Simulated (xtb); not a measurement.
# GFN1-xTB run of Si2As2H8 (SMILES [SiH3][AsH][SiH2][AsH2])

Wanted: an optimisation with harmonic vibrations of Si2As2H8. 

Program for the calculation: xtb 6.7.1.

9 further runs of the same task are left out: 9 set aside as unsound or not needed.

**1. Starting point**

The species is Si2As2H8 (12 atoms), meant as a singlet with charge 0. As SMILES, `[SiH3][AsH][SiH2][AsH2]`. Geometry: a GFN2-xTB relaxation, a rough one for these elements and not checked as a minimum. This is one conformer, not always the lowest. The run starts from this shape.

Bond lengths: Si1–As2 2.319 Å, As2–Si3 2.340 Å, Si3–As4 2.345 Å, Si1–H5 1.469 Å, Si1–H6 1.469 Å, Si1–H7 1.470 Å, As2–H8 1.511 Å, Si3–H9 1.480 Å, Si3–H10 1.479 Å, As4–H11 1.507 Å, As4–H12 1.505 Å. Some angles: Si1–As2–Si3 98.7°, As2–Si3–As4 114.0°, Si1–As2–H8 93.1°, Si3–As2–H8 92.5°, As2–Si1–H5 110.0°, As2–Si1–H6 109.0°, As2–Si1–H7 115.1°, As2–Si3–H9 114.3°, As2–Si3–H10 107.8°, As4–Si3–H9 107.6°.

**2. An optimisation with harmonic vibrations at GFN1-xTB**

Contents of geom.xyz:

```xyz
12
start
Si    -1.86100000     1.34658000     0.76877000
As    -0.30755000     0.92056000    -0.89895000
Si     1.17965000    -0.40176000     0.33250000
As     2.35232000    -1.97081000    -0.95700000
H     -3.14374000     1.74286000     0.17178000
H     -1.38506000     2.46543000     1.59251000
H     -2.13380000     0.21826000     1.67084000
H     -1.06191000    -0.28624000    -1.40698000
H      0.55626000    -1.12660000     1.46229000
H      2.16619000     0.49889000     0.96646000
H      1.08780000    -2.43244000    -1.63399000
H      2.55084000    -0.97471000    -2.06823000
```

Run with:

```console
$ xtb geom.xyz --ohess vtight --gfn1 --uhf 0 | tee run.log
```

Standard output:

```text
* xtb version 6.7.1
   ID    Z sym.   atoms
    1   14 Si     1, 3
    2   33 As     2, 4
    3    1 H      5-12

           -------------------------------------------------
          |                Calculation Setup                |
           -------------------------------------------------

          program call               : xtb geom.xyz --ohess vtight --gfn1 --uhf 0
          coordinate file            : geom.xyz
          omp threads                :                     1

########################################################################
[WARNING] Please study the warnings concerning your input carefully
-1- prog_main_parseArguments: The use of '--gfn1' is discouraged, please use '--gfn 1' next time
########################################################################

           -------------------------------------------------
          |                 G F N 1 - x T B                 |
           -------------------------------------------------

      * Hamiltonian:
        H0-scaling (s, p, d)           1.850000    2.250000    2.000000
        zeta-weighting                 0.000000
      * Dispersion:
        s8                             2.400000
        a1                             0.630000
        a2                             5.000000
        s9                             0.000000
      * Repulsion:
        kExp                           1.500000
        rExp                           1.000000
      * Coulomb:
        alpha                          2.000000
        third order                    atomic
        anisotropic                    false
      * Halogen bond correction:
        rad-scale                      1.300000
        damping                        0.440000

          ...................................................
          :                      SETUP                      :
          :.................................................:
          :  # basis functions                  56          :
          :  # atomic orbitals                  52          :
          :  # shells                           28          :
          :  # electrons                        26          :
          :  # halogen bonds                     0          :
          :  max. iterations                   250          :
          :  Hamiltonian                  GFN1-xTB          :
          :  restarted?                      false          :
          :  GBSA solvation                  false          :
          :  PC potential                    false          :
          :  electronic temp.          300.0000000     K    :
          :  accuracy                    1.0000000          :
          :  -> integral cutoff          0.2500000E+02      :
          :  -> integral neglect         0.1000000E-07      :
          :  -> SCF convergence          0.1000000E-05 Eh   :
          :  -> wf. convergence          0.2000000E-04 e    :
          :  Broyden damping             0.4000000          :
          :  net charge                          0          :
          :  unpaired electrons                  0          :
          ...................................................

 iter      E             dE          RMSdq      gap      omega  full diag
   1    -12.5470521 -0.125471E+02  0.463E+00    3.78       0.0  T
   2    -12.3322152  0.214837E+00  0.515E+00    4.61       1.0  T
   3    -12.8059441 -0.473729E+00  0.199E+00    4.16       1.0  T
[... 8 lines of this table left out ...]
  12    -12.8345457 -0.283851E-09  0.270E-05    4.28    1069.0  T

   *** convergence criteria satisfied after 12 iterations ***

         #    Occupation            Energy/Eh            Energy/eV
      -------------------------------------------------------------
         1        2.0000           -0.7176290             -19.5277
       ...           ...                  ...                  ...
         7        2.0000           -0.4696266             -12.7792
         8        2.0000           -0.4630656             -12.6007
         9        2.0000           -0.4610873             -12.5468
[... 8 lines of this table left out ...]
        18                         -0.1866479              -5.0789
       ...                                ...                  ...
        52                          1.6594621              45.1563
      -------------------------------------------------------------
                  HL-Gap            0.1573878 Eh            4.2827 eV
             Fermi-level           -0.3097794 Eh           -8.4295 eV

 SCC (total)                   0 d,  0 h,  0 min,  0.029 sec
 SCC setup                      ...        0 min,  0.000 sec (  0.646%)
 Dispersion                     ...        0 min,  0.000 sec (  0.214%)
 classical contributions        ...        0 min,  0.000 sec (  0.095%)
 integral evaluation            ...        0 min,  0.007 sec ( 24.474%)
 iterations                     ...        0 min,  0.008 sec ( 28.107%)
 molecular gradient             ...        0 min,  0.013 sec ( 45.507%)
 printout                       ...        0 min,  0.000 sec (  0.886%)

[... 3 lines left out ...]
         :: total energy             -12.765939084464 Eh    ::
[... 38 lines left out ...]
          :   energy convergence         0.1000000E-06 Eh   :
          :   grad. convergence          0.2000000E-03 Eh/α :
[... 26 lines left out ...]
 * total energy  :   -12.7659391 Eh     change       -0.9560353E-11 Eh
[... 16 lines left out ...]
 * total energy  :   -12.7671168 Eh     change       -0.1177727E-02 Eh
[... 16 lines left out ...]
 * total energy  :   -12.7678796 Eh     change       -0.7628024E-03 Eh
[... 16 lines left out ...]
 * total energy  :   -12.7678881 Eh     change       -0.8454676E-05 Eh
[... 16 lines left out ...]
 * total energy  :   -12.7679896 Eh     change       -0.1015557E-03 Eh
[... 16 lines left out ...]
 * total energy  :   -12.7679721 Eh     change        0.1753827E-04 Eh
[... 16 lines left out ...]
 * total energy  :   -12.7680178 Eh     change       -0.4574792E-04 Eh
[... 16 lines left out ...]
 * total energy  :   -12.7679962 Eh     change        0.2167658E-04 Eh
[... 18 lines left out ...]
 * total energy  :   -12.7680321 Eh     change       -0.3592025E-04 Eh
[... 16 lines left out ...]
 * total energy  :   -12.7680313 Eh     change        0.7998208E-06 Eh
[... 16 lines left out ...]
 * total energy  :   -12.7680413 Eh     change       -0.9988583E-05 Eh
[... 16 lines left out ...]
 * total energy  :   -12.7680458 Eh     change       -0.4495537E-05 Eh
[... 18 lines left out ...]
 * total energy  :   -12.7680502 Eh     change       -0.4453300E-05 Eh
[... 18 lines left out ...]
 * total energy  :   -12.7680553 Eh     change       -0.5072805E-05 Eh
[... 18 lines left out ...]
 * total energy  :   -12.7680606 Eh     change       -0.5268795E-05 Eh
[... 18 lines left out ...]
 * total energy  :   -12.7680693 Eh     change       -0.8707251E-05 Eh
[... 18 lines left out ...]
 * total energy  :   -12.7680767 Eh     change       -0.7430452E-05 Eh
[... 16 lines left out ...]
 * total energy  :   -12.7680823 Eh     change       -0.5619091E-05 Eh
[... 18 lines left out ...]
 * total energy  :   -12.7680872 Eh     change       -0.4936681E-05 Eh
[... 17 lines left out ...]
 * total energy  :   -12.7680896 Eh     change       -0.2382215E-05 Eh
[... 29 lines left out ...]
 * total energy  :   -12.7680905 Eh     change       -0.8848043E-06 Eh
[... 17 lines left out ...]
 * total energy  :   -12.7680903 Eh     change        0.2162602E-06 Eh
[... 17 lines left out ...]
 * total energy  :   -12.7680914 Eh     change       -0.1055565E-05 Eh
[... 18 lines left out ...]
 * total energy  :   -12.7680916 Eh     change       -0.2626608E-06 Eh
[... 17 lines left out ...]
 * total energy  :   -12.7680923 Eh     change       -0.6672288E-06 Eh
[... 17 lines left out ...]
 * total energy  :   -12.7680931 Eh     change       -0.7800855E-06 Eh
[... 16 lines left out ...]
 * total energy  :   -12.7680937 Eh     change       -0.6734985E-06 Eh
[... 18 lines left out ...]
 * total energy  :   -12.7680949 Eh     change       -0.1119436E-05 Eh
[... 18 lines left out ...]
 * total energy  :   -12.7680951 Eh     change       -0.2807846E-06 Eh
[... 18 lines left out ...]
 * total energy  :   -12.7680956 Eh     change       -0.4680948E-06 Eh
[... 18 lines left out ...]
 * total energy  :   -12.7680954 Eh     change        0.2406684E-06 Eh
[... 17 lines left out ...]
 * total energy  :   -12.7680959 Eh     change       -0.5535357E-06 Eh
[... 17 lines left out ...]
 * total energy  :   -12.7680959 Eh     change        0.5914961E-07 Eh
[... 17 lines left out ...]
 * total energy  :   -12.7680960 Eh     change       -0.1723108E-06 Eh
[... 16 lines left out ...]
 * total energy  :   -12.7680961 Eh     change       -0.3924938E-07 Eh
[... 4 lines left out ...]
   *** GEOMETRY OPTIMIZATION CONVERGED AFTER 35 ITERATIONS ***
[... 2 lines left out ...]
 total energy gain   :        -0.0021570 Eh       -1.3535 kcal/mol
[... 15 lines left out ...]
 final structure:
[... 35 lines left out ...]
          |                Final Singlepoint                |
[... 19 lines left out ...]
          :  -> SCF convergence          0.1000000E-05 Eh   :
          :  -> wf. convergence          0.2000000E-04 e    :
[... 10 lines left out ...]
   *** convergence criteria satisfied after 3 iterations ***
[... 28 lines left out ...]
         :: total energy             -12.768096073229 Eh    ::
[... 73 lines left out ...]
 dipole moment from electron density (au)
[... 14 lines left out ...]
 * 11 selected distances

     #   Z          #   Z                                           value/Å
     1  14 Si       2  33 As                                      2.2992013
     2  33 As       3  14 Si                                      2.3290095 (max)
     3  14 Si       4  33 As                                      2.3218482
     1  14 Si       5   1 H                                       1.4589789
     1  14 Si       6   1 H                                       1.4571573 (min)
     1  14 Si       7   1 H                                       1.4587741
     2  33 As       8   1 H                                       1.4981244
     3  14 Si       9   1 H                                       1.4656917
     3  14 Si      10   1 H                                       1.4643584
     4  33 As      11   1 H                                       1.4936502
     4  33 As      12   1 H                                       1.4939195

 * 3 distinct bonds (by element types)

   Z      Z             #   av. dist./Å        max./Å        min./Å
   1 H   14 Si          5     1.4609921     1.4656917     1.4571573
   1 H   33 As          3     1.4952314     1.4981244     1.4936502
  14 Si  33 As          3     2.3166863     2.3290095     2.2992013

           -------------------------------------------------
          |               Frequency Printout                |
           -------------------------------------------------
 projected vibrational frequencies (cm⁻¹)
eigval :       -0.00    -0.00    -0.00    -0.00     0.00     0.00
eigval :       23.25    48.47    83.85    89.67   101.18   311.48
eigval :      332.64   378.85   410.12   424.58   492.06   496.06
eigval :      548.58   602.64   659.50   709.95   743.62   839.49
eigval :      877.31   895.02   912.64  1035.82  1992.08  2024.27
eigval :     2050.24  2092.13  2115.39  2153.54  2161.14  2172.40
 reduced masses (amu)
   1: 50.80   2: 42.15   3: 63.32   4: 52.22   5: 61.57   6: 60.47   7: 33.02   8: 31.52
   9: 48.80  10:  9.71  11: 11.06  12: 35.70  13: 13.17  14: 12.73  15: 29.58  16: 35.88
  17:  4.49  18:  2.81  19:  4.15  20:  5.31  21:  3.76  22:  2.19  23:  3.03  24:  2.84
  25:  1.71  26:  1.61  27:  1.80  28:  1.98  29:  1.92  30:  1.86  31:  1.97  32:  1.95
  33:  1.70  34:  2.02  35:  1.79  36:  1.63
 IR intensities (km·mol⁻¹)
   1:  0.39   2:  0.35   3:  0.16   4:  0.03   5:  0.22   6:  0.08   7:  0.02   8:  1.70
   9:  1.05  10:  1.52  11:  0.10  12: 21.35  13: 37.63  14: 38.90  15: 23.14  16: 30.92
  17:170.62  18: 13.66  19:117.85  20:102.86  21:101.26  22: 79.91  23:407.78  24:954.94
  25:219.87  26:216.91  27:397.24  28:104.85  29:455.41  30:443.38  31:650.91  32:397.28
  33:238.44  34:395.83  35:307.78  36:199.25
 Raman intensities (Ä⁴*amu⁻¹)
   1:  0.00   2:  0.00   3:  0.00   4:  0.00   5:  0.00   6:  0.00   7:  0.00   8:  0.00
   9:  0.00  10:  0.00  11:  0.00  12:  0.00  13:  0.00  14:  0.00  15:  0.00  16:  0.00
  17:  0.00  18:  0.00  19:  0.00  20:  0.00  21:  0.00  22:  0.00  23:  0.00  24:  0.00
  25:  0.00  26:  0.00  27:  0.00  28:  0.00  29:  0.00  30:  0.00  31:  0.00  32:  0.00
  33:  0.00  34:  0.00  35:  0.00  36:  0.00
 output can be read by thermo (or use thermo option).
 writing <g98.out> molden fake output.
 recommended (thermochemical) frequency scaling factor: 1.0
           -------------------------------------------------
          |             Thermodynamic Functions             |
           -------------------------------------------------

c1  symmetry found (for desy threshold:  0.10E+00) used in thermo

          ...................................................
          :                      SETUP                      :
          :.................................................:
          :  # frequencies                          30      :
          :  # imaginary freq.                       0      :
          :  linear?                             false      :
          :  only rotor calc.                    false      :
          :  symmetry                               c1      :
          :  rotational number                       1      :
          :  scaling factor                  1.0000000      :
          :  rotor cutoff                   50.0000000 cm⁻¹ :
          :  imag. cutoff                  -20.0000000 cm⁻¹ :
          :.................................................:

    mode    ω/cm⁻¹     T·S(HO)/kcal·mol⁻¹    T·S(FR)/kcal·mol⁻¹   T·S(vib)
   ------------------------------------------------------------------------
       1     23.25    -1.88897 (  4.46%)    -1.28314 ( 95.54%)    -1.31018
       2     48.47    -1.45458 ( 46.90%)    -1.06558 ( 53.10%)    -1.24804
       3     83.85    -1.13255 ( 88.78%)    -0.90329 ( 11.22%)    -1.10682
       4     89.67    -1.09338 ( 91.19%)    -0.88343 (  8.81%)    -1.07487
       5    101.18    -1.02309 ( 94.37%)    -0.84767 (  5.63%)    -1.01322
   ------------------------------------------------------------------------

   temp. (K)  partition function   enthalpy   heat capacity  entropy
                                   cal/mol     cal/K/mol   cal/K/mol   J/K/mol
 298.15  VIB  0.418E+04             4452.965     25.433     28.689
         ROT  0.785E+06              888.752      2.981     29.955
         INT  0.328E+10             5341.717     28.414     58.645
         TR   0.303E+28             1481.254      4.968     41.968
         TOT                        6822.9710    33.3818   100.6124   420.9621

       T/K    H(0)-H(T)+PV         H(T)/Eh          T*S/Eh         G(T)/Eh
   ------------------------------------------------------------------------
    298.15    0.108731E-01    0.741560E-01    0.478042E-01    0.263518E-01
   ------------------------------------------------------------------------

         :::::::::::::::::::::::::::::::::::::::::::::::::::::
         ::                  THERMODYNAMIC                  ::
         :::::::::::::::::::::::::::::::::::::::::::::::::::::
         :: total free energy         -12.741744264252 Eh   ::
         ::.................................................::
         :: total energy              -12.768096073231 Eh   ::
         :: zero point energy           0.063282891251 Eh   ::
         :: G(RRHO) w/o ZPVE           -0.036931082272 Eh   ::
         :: G(RRHO) contrib.            0.026351808979 Eh   ::
         :::::::::::::::::::::::::::::::::::::::::::::::::::::

optimized geometry written to: xtbopt.xyz

           -------------------------------------------------
          | TOTAL ENERGY              -12.768096073231 Eh   |
          | TOTAL ENTHALPY            -12.693940085587 Eh   |
          | TOTAL FREE ENERGY         -12.741744264252 Eh   |
          | GRADIENT NORM               0.000203146511 Eh/α |
          | HOMO-LUMO GAP               4.288551590645 eV   |
           -------------------------------------------------

------------------------------------------------------------------------
------------------------------------------------------------------------
 total:
 * wall-time:     0 d,  0 h,  0 min,  2.572 sec
 *  cpu-time:     0 d,  0 h,  0 min,  2.572 sec
 * ratio c/w:     1.000 speedup
 SCF:
 * wall-time:     0 d,  0 h,  0 min,  0.030 sec
 *  cpu-time:     0 d,  0 h,  0 min,  0.030 sec
 * ratio c/w:     1.000 speedup
 ANC optimizer:
 * wall-time:     0 d,  0 h,  0 min,  0.815 sec
 *  cpu-time:     0 d,  0 h,  0 min,  0.815 sec
 * ratio c/w:     1.000 speedup
 analytical hessian:
 * wall-time:     0 d,  0 h,  0 min,  1.715 sec
 *  cpu-time:     0 d,  0 h,  0 min,  1.715 sec
 * ratio c/w:     1.000 speedup
```

Standard error:

```text
normal termination of xtb
```

It also wrote vibspectrum:

```text
$vibrational spectrum
#  mode     symmetry     wave number   IR intensity    selection rules
#                         cm**(-1)      (km*mol⁻¹)        IR
     1                      -0.00         0.00000          -
     2                      -0.00         0.00000          -
     3                      -0.00         0.00000          -
     4                      -0.00         0.00000          -
     5                       0.00         0.00000          -
     6                       0.00         0.00000          -
     7        a             23.25         0.01815         YES
     8        a             48.47         1.70396         YES
     9        a             83.85         1.04922         YES
    10        a             89.67         1.51558         YES
    11        a            101.18         0.10318         YES
    12        a            311.48        21.34941         YES
    13        a            332.64        37.63204         YES
    14        a            378.85        38.90470         YES
    15        a            410.12        23.14189         YES
    16        a            424.58        30.91672         YES
    17        a            492.06       170.61987         YES
    18        a            496.06        13.65910         YES
    19        a            548.58       117.85052         YES
    20        a            602.64       102.86498         YES
    21        a            659.50       101.26158         YES
    22        a            709.95        79.91057         YES
    23        a            743.62       407.77938         YES
    24        a            839.49       954.93591         YES
    25        a            877.31       219.86982         YES
    26        a            895.02       216.91163         YES
    27        a            912.64       397.23673         YES
    28        a           1035.82       104.85046         YES
    29        a           1992.08       455.41197         YES
    30        a           2024.27       443.38500         YES
    31        a           2050.24       650.91494         YES
    32        a           2092.13       397.27986         YES
    33        a           2115.39       238.44042         YES
    34        a           2153.54       395.82716         YES
    35        a           2161.14       307.78260         YES
    36        a           2172.40       199.24654         YES
$end
```

Wall time 2.6 s (1 thread of Intel Xeon Platinum 8488C (Sapphire Rapids), shared host).

**3. Results**

At GFN1-xTB:

| quantity | value |
| --- | --- |
| total energy at the end | -12.76810 Eh |
| dipole moment | 1.96 D |
| HOMO energy | -10.64 eV |
| LUMO energy | -6.35 eV |
| HOMO–LUMO gap | 4.29 eV |
| dispersion energy | -14.92 kJ/mol |
| lowest harmonic wavenumber | 23 cm⁻¹ |
| highest harmonic wavenumber | 2172 cm⁻¹ |
| zero-point energy | 166.1 kJ/mol |

**Reading.** At the final geometry: Bond lengths: Si1–As2 2.299 Å, As2–Si3 2.329 Å, Si3–As4 2.322 Å, Si1–H5 1.459 Å, Si1–H6 1.457 Å, Si1–H7 1.459 Å, As2–H8 1.498 Å, Si3–H9 1.466 Å, Si3–H10 1.464 Å, As4–H11 1.494 Å, As4–H12 1.494 Å. Some angles: Si1–As2–Si3 99.1°, As2–Si3–As4 116.9°, Si1–As2–H8 93.6°, Si3–As2–H8 94.7°, As2–Si1–H5 111.0°, As2–Si1–H6 111.5°, As2–Si1–H7 120.2°, As2–Si3–H9 117.2°, As2–Si3–H10 105.4°, As4–Si3–H9 107.6°. All 30 modes are real, though the softest (23 cm⁻¹) is within numerical noise. Mulliken charges run from -0.08 on H10 to +0.17 on Si1.
